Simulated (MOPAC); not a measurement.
**PM3 run of C3H8OSi (SMILES C=CCO[SiH3])**

What is the adiabatic ionisation energy of C3H8OSi at PM3? 

Program for the calculation: MOPAC 23.2.5.

2 further runs of the same task are left out: 2 set aside as unsound or not needed.

### Step 1. The molecule

C3H8OSi has 13 atoms, charge 0, and is taken as a singlet. SMILES: `C=CCO[SiH3]`. All atoms were displaced at random from a relaxed shape. The run starts from this shape.

Bond lengths: C1–C2 1.321 Å, C2–C3 1.485 Å, C3–O4 1.448 Å, O4–Si5 1.628 Å, C1–H6 1.065 Å, C1–H7 1.096 Å, C2–H8 1.087 Å, C3–H9 1.075 Å, C3–H10 1.090 Å, Si5–H11 1.537 Å, Si5–H12 1.487 Å, Si5–H13 1.444 Å. Some angles: C1–C2–C3 124.3°, C2–C3–O4 109.1°, C3–O4–Si5 122.4°, C1–C2–H8 120.3°, C3–C2–H8 115.4°, C2–C1–H6 122.4°, C2–C1–H7 119.9°, C2–C3–H9 110.9°, C2–C3–H10 110.4°, O4–C3–H9 108.1°.

### Step 2. A geometry optimisation at PM3

Input file mol.mop:

```
PM3 DISP GNORM=0.01 MULLIK EF CYCLES=300 BONDS THREADS=1 AUX(PRECISION=6)
C3H8OSi charge 0

C     -1.270703     1.248540     1.881218
C     -0.163520     0.995670     1.206908
C     -0.128726     0.413860    -0.159321
O      0.770684    -0.720840    -0.167294
Si     1.037069    -1.612200    -1.502794
H     -1.261411     1.712766     2.839664
H     -2.245308     1.007070     1.440664
H      0.806340     1.227884     1.639516
H      0.233152     1.132073    -0.872579
H     -1.129243     0.114023    -0.470984
H      1.595766    -0.740191    -2.638360
H     -0.228703    -2.220445    -1.992991
H      1.988470    -2.646772    -1.170636
```

Launch:

```
$ mopac mol.mop
```

mol.out:

```text
MOPAC v23.2.5
PM3 CALCULATION RESULTS
[...]
 *  GNORM      - EXIT WHEN GRADIENT NORM DROPS BELOW 0.010
[...]
           Empirical Formula: C3 H8 O Si  =    13 atoms
      MOLECULAR POINT GROUP   :   C1
[...]
 CYCLE:     1 TIME:   0.008 TIME LEFT:  2.00D  GRAD.:   131.595 HEAT: -35.39652
[...]
 CYCLE:   172 TIME:   0.004 TIME LEFT:  2.00D  GRAD.:     0.039 HEAT: -42.13884
[...]
     SCF FIELD WAS ACHIEVED
[...]
                              SUM =        -42.13884 KCAL/MOL = FINAL HEAT OF FORMATION
          TOTAL ENERGY            =       -844.82334 EV
          ELECTRONIC ENERGY       =      -2939.31313 EV
          CORE-CORE REPULSION     =       2094.48979 EV
          COSMO AREA              =        141.87 SQUARE ANGSTROMS
          COSMO VOLUME            =        131.62 CUBIC ANGSTROMS
          GRADIENT NORM           =          0.03918          =       0.01087 PER ATOM
          IONIZATION POTENTIAL    =          9.766181 EV
          HOMO LUMO ENERGIES (EV) =         -9.766  0.666
          NO. OF FILLED LEVELS    =         15
          MOLECULAR WEIGHT        =         88.1811         POINT GROUP:  Cs
[...]
                             CARTESIAN COORDINATES
   1    C       -1.208444956     1.587623321     1.721683187
   2    C       -0.241547879     0.759281988     1.344390636
   3    C       -0.226598330     0.129773216    -0.014607200
   4    O        0.897776931    -0.697541628    -0.111006555
   5   Si        1.076417736    -1.506373732    -1.604283085
   6    H       -1.233031144     2.052192433     2.702310913
   7    H       -2.041876469     1.859786598     1.080240953
   8    H        0.586074282     0.505330851     2.018922319
   9    H       -0.190902658     0.909711588    -0.803423778
  10    H       -1.149298082    -0.464886206    -0.178081429
  11    H        1.211790338    -0.556855017    -2.758790328
  12    H       -0.074640978    -2.422820448    -1.900806993
  13    H        2.329170841    -2.321331742    -1.498039807
[...]
              NET ATOMIC CHARGES AND DIPOLE CONTRIBUTIONS
  ATOM NO.   TYPE          CHARGE      No. of ELECS.   s-Pop       p-Pop
    1          C          -0.182027        4.1820     1.18085     3.00118
    2          C          -0.140445        4.1404     1.20229     2.93815
    3          C           0.128284        3.8717     1.13566     2.73606
    4          O          -0.419164        6.4192     1.81016     4.60901
    5         Si           0.665105        3.3349     0.92393     2.41096
    6          H           0.079888        0.9201     0.92011
    7          H           0.077579        0.9224     0.92242
    8          H           0.112241        0.8878     0.88776
    9          H           0.024677        0.9753     0.97532
   10          H           0.024651        0.9753     0.97535
   11          H          -0.133116        1.1331     1.13312
   12          H          -0.133121        1.1331     1.13312
[...]
 DIPOLE           X         Y         Z       TOTAL
 POINT-CHG.    -0.262    -0.352    -1.180     1.259
 HYBRID        -0.316     0.266     0.100     0.425
 SUM           -0.579    -0.086    -1.080     1.228
[...]
 * JOB ENDED NORMALLY *
[...]
```

Run time: 0.52 s. Hardware: 1 thread of Arm Neoverse V2, shared host.

Step by step:

| step | energy from the first frame kept (eV) | largest force (eV/Å) |
| --- | --- | --- |
| 0 | 0.0000 | 4.0546 |
| 7 | -0.2657 | 0.1730 |
| 14 | -0.2717 | 0.0832 |
| 21 | -0.2773 | 0.0219 |
| 28 | -0.2805 | 0.0442 |
| 35 | -0.2859 | 0.0715 |
| 42 | -0.2868 | 0.0223 |
| 49 | -0.2871 | 0.0127 |
| 56 | -0.2904 | 0.0346 |
| 63 | -0.2913 | 0.0185 |
| 70 | -0.2914 | 0.0350 |
| 77 | -0.2915 | 0.0388 |
| 84 | -0.2922 | 0.0313 |
| 91 | -0.2923 | 0.0106 |
| 98 | -0.2923 | 0.0078 |
| 105 | -0.2920 | 0.1005 |
| 112 | -0.2923 | 0.0146 |
| 119 | -0.2923 | 0.0515 |
| 126 | -0.2923 | 0.0153 |
| 133 | -0.2923 | 0.0080 |
| 140 | -0.2923 | 0.0174 |
| 147 | -0.2923 | 0.0030 |
| 154 | -0.2924 | 0.0065 |
| 161 | -0.2924 | 0.0135 |
| 168 | -0.2924 | 0.0013 |
| 171 | -0.2924 | 0.0008 |

After the run. Bond lengths: C1–C2 1.328 Å, C2–C3 1.498 Å, C3–O4 1.399 Å, O4–Si5 1.708 Å, C1–H6 1.085 Å, C1–H7 1.086 Å, C2–H8 1.097 Å, C3–H9 1.110 Å, C3–H10 1.110 Å, Si5–H11 1.501 Å, Si5–H12 1.501 Å, Si5–H13 1.498 Å. Some angles: C1–C2–C3 121.8°, C2–C3–O4 108.6°, C3–O4–Si5 115.1°, C1–C2–H8 121.3°, C3–C2–H8 116.9°, C2–C1–H6 122.7°, C2–C1–H7 123.2°, C2–C3–H9 110.5°, C2–C3–H10 110.5°, O4–C3–H9 109.9°.

### Step 3. The doublet cation: a geometry optimisation at PM3

Input file mol.mop:

```
PM3 GNORM=0.05 CYCLES=300 UHF DOUBLET CHARGE=1 DISP THREADS=1 AUX(PRECISION=6)
C3H8OSi

C     -1.208445 +1     1.587623 +1     1.721683 +1
C     -0.241548 +1     0.759282 +1     1.344391 +1
C     -0.226598 +1     0.129773 +1    -0.014607 +1
O      0.897777 +1    -0.697542 +1    -0.111007 +1
Si     1.076418 +1    -1.506374 +1    -1.604283 +1
H     -1.233031 +1     2.052192 +1     2.702311 +1
H     -2.041876 +1     1.859787 +1     1.080241 +1
H      0.586074 +1     0.505331 +1     2.018922 +1
H     -0.190903 +1     0.909712 +1    -0.803424 +1
H     -1.149298 +1    -0.464886 +1    -0.178081 +1
H      1.211790 +1    -0.556855 +1    -2.758790 +1
H     -0.074641 +1    -2.422820 +1    -1.900807 +1
H      2.329171 +1    -2.321332 +1    -1.498040 +1
```

Launch:

```
$ mopac mol.mop
```

mol.out, cut to the lines that bear on the results:

```text
MOPAC v23.2.5
PM3 CALCULATION RESULTS
[...]
 *  GNORM      - EXIT WHEN GRADIENT NORM DROPS BELOW 0.050
[...]
           Empirical Formula: C3 H8 O Si  =    13 atoms
      MOLECULAR POINT GROUP   :   Cs
[...]
 CYCLE:     1 TIME:   0.008 TIME LEFT:  2.00D  GRAD.:    80.034 HEAT:  173.2878
[...]
 CYCLE:   128 TIME:   0.012 TIME LEFT:  2.00D  GRAD.:     0.039 HEAT:  167.4075
[...]
     SCF FIELD WAS ACHIEVED
[...]
                              SUM =        167.40755 KCAL/MOL = FINAL HEAT OF FORMATION
          TOTAL ENERGY            =       -835.73655 EV
          ELECTRONIC ENERGY       =      -2934.62758 EV
          CORE-CORE REPULSION     =       2098.89103 EV
          COSMO AREA              =        144.07 SQUARE ANGSTROMS
          COSMO VOLUME            =        133.57 CUBIC ANGSTROMS
          GRADIENT NORM           =          0.03900          =       0.01082 PER ATOM
          IONIZATION POTENTIAL    =         14.431539 EV
          ALPHA SOMO LUMO (EV)    =        -14.771 -5.167
          BETA  SOMO LUMO (EV)    =        -14.432 -8.144
          NO. OF ALPHA ELECTRONS  =         15
          NO. OF BETA  ELECTRONS  =         14
          MOLECULAR WEIGHT        =         88.1811         POINT GROUP:  C1
[...]
                             CARTESIAN COORDINATES
[...]
              NET ATOMIC CHARGES AND DIPOLE CONTRIBUTIONS
  ATOM NO.   TYPE          CHARGE      No. of ELECS.   s-Pop       p-Pop
    1          C          -0.005480        4.0055     1.18599     2.81949
    2          C          -0.231616        4.2316     1.20257     3.02905
    3          C           0.126429        3.8736     1.15546     2.71811
    4          O          -0.153236        6.1532     1.78396     4.36928
    5         Si           0.940865        3.0591     0.90153     2.15761
    6          H           0.110733        0.8893     0.88927
    7          H           0.090563        0.9094     0.90944
    8          H           0.147704        0.8523     0.85230
    9          H           0.155611        0.8444     0.84439
   10          H           0.111251        0.8887     0.88875
   11          H          -0.087244        1.0872     1.08724
   12          H          -0.131397        1.1314     1.13140
[...]
                    (S**2)  =    0.775787
[...]
 * JOB ENDED NORMALLY *
[...]
```

It took 0.52 s on 1 thread of Arm Neoverse V2, shared host.

Steps, from the record of the run:

```
step  energy from the first frame kept (eV)  largest force (eV/Å)
   0                                 0.0000                2.1746
   6                                -0.1789                0.4981
  12                                -0.1886                0.1009
  18                                -0.1931                0.0618
  24                                -0.1958                0.0479
  30                                -0.1971                0.0282
  36                                -0.1986                0.0387
  42                                -0.2044                0.0509
  48                                -0.2107                0.0362
  54                                -0.2157                0.0387
  60                                -0.2204                0.0494
  66                                -0.2379                0.2439
  72                                -0.2498                0.0582
  78                                -0.2525                0.1392
  84                                -0.2536                0.0366
  90                                -0.2548                0.0376
  96                                -0.2549                0.0018
 102                                -0.2549                0.0020
 108                                -0.2548                0.0333
 114                                -0.2550                0.0104
 120                                -0.2550                0.0165
 126                                -0.2550                0.0018
 127                                -0.2550                0.0008
```

After the run. Bond lengths: C1–C2 1.335 Å, C2–C3 1.485 Å, C3–O4 1.349 Å, O4–Si5 1.715 Å, C1–H6 1.088 Å, C1–H7 1.088 Å, C2–H8 1.100 Å, C3–H9 1.136 Å, C3–H10 1.117 Å, Si5–H11 1.489 Å, Si5–H12 1.484 Å, Si5–H13 1.498 Å. Some angles: C1–C2–C3 120.8°, C2–C3–O4 112.5°, C3–O4–Si5 126.5°, C1–C2–H8 121.6°, C3–C2–H8 117.5°, C2–C1–H6 122.0°, C2–C1–H7 123.7°, C2–C3–H9 109.0°, C2–C3–H10 116.1°, O4–C3–H9 101.0°.

### Step 4. Results

Level: PM3.

```
                                                               quantity           value
                                    run 1, PM3: total energy at the end    -31.04669 Eh
                                              run 1, PM3: dipole moment          1.23 D
                                                run 1, PM3: HOMO energy        -9.77 eV
                                                run 1, PM3: LUMO energy         0.67 eV
                                              run 1, PM3: HOMO–LUMO gap        10.43 eV
                                          run 1, PM3: heat of formation  -42.1 kcal/mol
                                doublet cation: total energy at the end    -30.71275 Eh
                             doublet cation: HOMO energy (over α and β)       -14.43 eV
                             doublet cation: LUMO energy (over α and β)        -8.14 eV
                                      doublet cation: heat of formation  167.4 kcal/mol
                                                   doublet cation: ⟨S²⟩           0.776
adiabatic ionisation energy (to the doublet cation, no zero-point term)        9.087 eV
```

What this shows: The adiabatic ionisation energy (to the doublet cation, no zero-point term) is 9.09 eV (210 kcal/mol). The optimisation (run 1, PM3) took 171 steps and changed the energy by -0.292 eV. Mulliken charges (run 1, PM3) run from -0.43 on O4 to +0.83 on Si5. The optimisation (doublet cation) took 127 steps and changed the energy by -0.255 eV.
